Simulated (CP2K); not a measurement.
# CH4BFOSi (SMILES O=CB[SiH2]F) at PBE/TZV2P-MOLOPT-PBE-GTH (core potential)

What is the energy change on altering one bond length of CH4BFOSi at PBE/TZV2P-MOLOPT-PBE-GTH (core potential)? 

Program for the calculation: CP2K 2026.2.

## Step 1: The structure to begin with

CH4BFOSi: 9 atoms, total charge 0, spin state singlet. SMILES: `O=CB[SiH2]F`. The coordinates come from a PBE0-D4/def2-TZVP relaxation. This is one conformer, not always the lowest.

Bond lengths: O1–C2 1.227 Å, C2–B3 1.522 Å, B3–Si4 2.001 Å, Si4–F5 1.610 Å, C2–H6 1.099 Å, B3–H7 1.195 Å, Si4–H8 1.489 Å, Si4–H9 1.486 Å. Some angles: O1–C2–B3 90.0°, C2–B3–Si4 120.9°, B3–Si4–F5 110.9°, O1–C2–H6 122.9°, B3–C2–H6 147.1°, C2–B3–H7 117.0°, Si4–B3–H7 122.0°, B3–Si4–H8 109.8°, B3–Si4–H9 112.6°, F5–Si4–H8 107.4°.

## Step 2: A single-point energy at PBE/TZV2P-MOLOPT-PBE-GTH (core potential)

Input file calc.inp:

```
&global
   project_name calc
   run_type ENERGY
   print_level MEDIUM
&end global

&force_eval
   method Quickstep
   &dft
      basis_set_file_name BASIS_MOLOPT_UZH
      potential_file_name POTENTIAL_UZH
      ! Quickstep
      &qs
         method GPW
         eps_default 1.0E-10
      &end qs
      ! real-space grids
      &mgrid
         cutoff 400
         rel_cutoff 50
         ngrids 4
      &end mgrid
      ! cluster boundary conditions
      &poisson
         periodic NONE
         poisson_solver MULTIPOLE
      &end poisson
      &scf
         scf_guess ATOMIC
         eps_scf 1.0E-06
         max_scf 150
         added_mos 3
         &diagonalization
            algorithm STANDARD
         &end diagonalization
         &mixing
            method BROYDEN_MIXING
            alpha 0.3
            nbuffer 8
         &end mixing
      &end scf
      ! functional
      &xc
         &xc_functional PBE
         &end xc_functional
      &end xc
      ! extra output
      &print
         &moments
            periodic F
            reference COM
            max_moment 1
         &end moments
         &mo ON
            energies T
            occupation_numbers T
            ndigits 6
            &each
               qs_scf 0
            &end each
            add_last NUMERIC
         &end mo
         &hirshfeld OFF
         &end hirshfeld
      &end print
   &end dft
   ! atoms, cell and kinds
   &subsys
      &cell
         abc 10 11.9 10.7
         periodic NONE
      &end cell
      &coord
         UNIT bohr
         O     -1.4919388     1.4747423     3.2197154
         C     -0.2424519     2.7251740     1.7204067
         B      1.1869370     0.3565913     0.9369262
         Si    -0.1458869    -1.9040880    -1.7857912
         F     -2.5715393    -0.6598924    -3.1363784
         H     -0.4958641     4.7715585     1.4711518
         H      3.0400024    -0.1604377     2.1197058
         H      1.8216960    -2.2725846    -3.7641455
         H     -0.9339027    -4.4183687    -0.8142830
      &end coord
      &topology
         &center_coordinates
         &end center_coordinates
      &end topology
      &kind O
         basis_set TZV2P-MOLOPT-PBE-GTH-q6
         potential GTH-PBE-q6
      &end kind
      &kind C
         basis_set TZV2P-MOLOPT-PBE-GTH-q4
         potential GTH-PBE-q4
      &end kind
      &kind B
         basis_set TZV2P-MOLOPT-PBE-GTH-q3
         potential GTH-PBE-q3
      &end kind
      &kind Si
         basis_set TZV2P-MOLOPT-PBE-GTH-q4
         potential GTH-PBE-q4
      &end kind
      &kind F
         basis_set TZV2P-MOLOPT-PBE-GTH-q7
         potential GTH-PBE-q7
      &end kind
      &kind H
         basis_set TZV2P-MOLOPT-PBE-GTH-q1
         potential GTH-PBE-q1
      &end kind
   &end subsys
&end force_eval
```

Launch:

```
$ OMP_NUM_THREADS=1 cp2k.psmp -i calc.inp > calc.out 2>&1
```

The log of the run:

```text
CP2K| version string:                                       CP2K version 2026.2
[...]
 GLOBAL| Method name                                                        CP2K
[...]
 GLOBAL| Run type                                                         ENERGY
[...]
 DFT| Spin restricted Kohn-Sham (RKS) calculation                            RKS
 DFT| Multiplicity                                                             1
[...]
 DFT| Charge                                                                   0
[...]
 FUNCTIONAL| PBE:
 QS| Method:                                                                 GPW
[...]
 QS| Density cutoff [a.u.]:                                                200.0
[...]
 QS| Relative density cutoff [a.u.]:                                        25.0
[...]
                             - Atoms:                                          9
[...]
                             - Spherical basis functions:                    201
[...]
 Number of electrons:                                                         28
[...]
     1 NoMix/Diag. 0.30E+00    1.9     0.93427443       -54.6543907098 -5.47E+01
[...]
    26 Broy./Diag. 0.30E+00    2.4     0.00000058       -55.0612123227 -6.33E-07
  *** SCF run converged in    26 steps ***
[...]
  Overlap energy of the core charge distribution:               0.00000254173952
  Self energy of the core charge distribution:               -141.16467612398893
  Core Hamiltonian energy:                                     40.29839259806323
  Hartree energy:                                              59.35387590189298
  Exchange-correlation energy:                                -13.54880724035992
  Total energy:                                               -55.06121232265312
[...]
                     Mulliken Population Analysis
 #  Atom  Element  Kind  Atomic population                           Net charge
       1     O        1          6.548108                             -0.548108
       2     C        2          3.580310                              0.419690
       3     B        3          2.884044                              0.115956
       4     Si       4          3.366174                              0.633826
       5     F        5          7.392493                             -0.392493
       6     H        6          0.975721                              0.024279
       7     H        6          1.057870                             -0.057870
       8     H        6          1.101600                             -0.101600
       9     H        6          1.093680                             -0.093680
 # Total charge                             28.000000                 -0.000000
[...]
  Dipole moment [Debye]
    X=  0.1421047E+01 Y=  0.1503094E+01 Z=  0.2224138E+00  Total=      2.0804168
 ENERGY| Total FORCE_EVAL ( QS ) energy [hartree]            -55.061212322653120
[...]
```

Wall time 63 s (1 thread of Arm Neoverse V1, shared host); peak memory 1.7 GiB.

## Step 3: The distorted shape, same level

Input file molecule.xyz:

```xyz
9

O     -0.596987     0.681654     1.810990
C      0.064213     1.343354     1.017590
B      0.820613     0.089954     0.602990
Si     0.115313    -1.106346    -0.837810
F     -1.360800    -0.349200    -1.659700
H     -0.069887     2.426254     0.885690
H      1.801213    -0.183646     1.228890
H      1.156513    -1.301346    -1.884710
H     -0.301687    -2.436846    -0.323710
```

Input file job.inp:

```
&GLOBAL
  PROJECT job
  RUN_TYPE ENERGY
  PRINT_LEVEL MEDIUM
&END GLOBAL
&FORCE_EVAL
  METHOD QUICKSTEP
  &DFT
    BASIS_SET_FILE_NAME BASIS_MOLOPT_UZH
    POTENTIAL_FILE_NAME POTENTIAL_UZH
    &QS
      METHOD GPW
      EPS_DEFAULT 1.0E-10
    &END QS
    &MGRID
      CUTOFF 400
      REL_CUTOFF 50
      NGRIDS 4
    &END MGRID
    &POISSON
      PERIODIC NONE
      POISSON_SOLVER MULTIPOLE
    &END POISSON
    &SCF
      SCF_GUESS ATOMIC
      EPS_SCF 1.0E-06
      MAX_SCF 30
      &OT
        MINIMIZER DIIS
        PRECONDITIONER FULL_ALL
      &END OT
      &OUTER_SCF
        EPS_SCF 1.0E-06
        MAX_SCF 10
      &END OUTER_SCF
    &END SCF
    &XC
      &XC_FUNCTIONAL PBE
      &END XC_FUNCTIONAL
    &END XC
    &PRINT
      &MOMENTS
        PERIODIC F
        REFERENCE COM
        MAX_MOMENT 1
      &END MOMENTS
      &MO_CUBES
        NLUMO 3
        NHOMO -1
        WRITE_CUBE F
      &END MO_CUBES
      &HIRSHFELD OFF
      &END HIRSHFELD
    &END PRINT
  &END DFT
  &SUBSYS
    &CELL
      ABC 10.2 11.9 10.7
      PERIODIC NONE
    &END CELL
    &TOPOLOGY
      COORD_FILE_NAME molecule.xyz
      COORD_FILE_FORMAT XYZ
      &CENTER_COORDINATES
      &END CENTER_COORDINATES
    &END TOPOLOGY
    &KIND O
      BASIS_SET TZV2P-MOLOPT-PBE-GTH-q6
      POTENTIAL GTH-PBE-q6
    &END KIND
    &KIND C
      BASIS_SET TZV2P-MOLOPT-PBE-GTH-q4
      POTENTIAL GTH-PBE-q4
    &END KIND
    &KIND B
      BASIS_SET TZV2P-MOLOPT-PBE-GTH-q3
      POTENTIAL GTH-PBE-q3
    &END KIND
    &KIND Si
      BASIS_SET TZV2P-MOLOPT-PBE-GTH-q4
      POTENTIAL GTH-PBE-q4
    &END KIND
    &KIND F
      BASIS_SET TZV2P-MOLOPT-PBE-GTH-q7
      POTENTIAL GTH-PBE-q7
    &END KIND
    &KIND H
      BASIS_SET TZV2P-MOLOPT-PBE-GTH-q1
      POTENTIAL GTH-PBE-q1
    &END KIND
  &END SUBSYS
&END FORCE_EVAL
```

Launch:

```
$ OMP_NUM_THREADS=1 cp2k.psmp -i job.inp > job.out 2>&1
```

The log of the run:

```text
CP2K| version string:                                       CP2K version 2026.2
[...]
 GLOBAL| Method name                                                        CP2K
[...]
 GLOBAL| Run type                                                         ENERGY
[...]
 DFT| Spin restricted Kohn-Sham (RKS) calculation                            RKS
 DFT| Multiplicity                                                             1
[...]
 DFT| Charge                                                                   0
[...]
 FUNCTIONAL| PBE:
 QS| Method:                                                                 GPW
[...]
 QS| Density cutoff [a.u.]:                                                200.0
[...]
 QS| Relative density cutoff [a.u.]:                                        25.0
[...]
                             - Atoms:                                          9
[...]
                             - Spherical basis functions:                    201
[...]
 Number of electrons:                                                         28
[...]
     1 OT DIIS     0.15E+00    2.0     0.10292384       -52.3534511645 -5.24E+01
[...]
     4 OT DIIS     0.15E+00    2.1     0.00000082       -55.0428552455 -6.33E-10
  *** SCF run converged in     4 steps ***
[...]
  Overlap energy of the core charge distribution:               0.00000253698564
  Self energy of the core charge distribution:               -141.16467612398893
  Core Hamiltonian energy:                                     40.02144847491662
  Hartree energy:                                              59.57384037095135
  Exchange-correlation energy:                                -13.47347050439089
  Total energy:                                               -55.04285524552618
[...]
                     Mulliken Population Analysis
 #  Atom  Element  Kind  Atomic population                           Net charge
       1     O        1          6.541012                             -0.541012
       2     C        2          3.571454                              0.428546
       3     B        3          2.874936                              0.125064
       4     Si       4          3.318486                              0.681514
       5     F        5          7.495970                             -0.495970
       6     H        6          0.971550                              0.028450
       7     H        6          1.057007                             -0.057007
       8     H        6          1.089012                             -0.089012
       9     H        6          1.080573                             -0.080573
 # Total charge                             28.000000                 -0.000000
[...]
  Dipole moment [Debye]
    X=  0.2325440E+01 Y=  0.1187891E+01 Z=  0.8756022E+00  Total=      2.7541667
[...]
 HOMO - LUMO gap [eV] :    3.825044
 ENERGY| Total FORCE_EVAL ( QS ) energy [hartree]            -55.042855245526184
[...]
```

It took 75 s on 1 thread of Arm Neoverse V1, shared host; peak memory 0.97 GiB.

## Step 4: What came out

At PBE/TZV2P-MOLOPT-PBE-GTH (core potential):

| quantity | value |
| --- | --- |
| first shape: total energy | -55.06121 Eh |
| first shape: dipole moment | 2.08 D |
| first shape: HOMO energy | -6.83 eV |
| first shape: LUMO energy | -3.05 eV |
| first shape: HOMO–LUMO gap | 3.77 eV |
| distorted shape: total energy | -55.04286 Eh |
| distorted shape: dipole moment | 2.75 D |
| distorted shape: HOMO energy | -7.00 eV |
| distorted shape: LUMO energy | -3.18 eV |
| distorted shape: HOMO–LUMO gap | 3.83 eV |
| energy change with the Si4–F5 bond stretched from 1.610 to 1.851 Å | 0.500 eV |

In words: With the Si4–F5 bond stretched from 1.610 to 1.851 Å the energy rises by 0.50 eV (11.5 kcal/mol). The first shape isn't relaxed at this level, so the change isn't measured from a minimum.
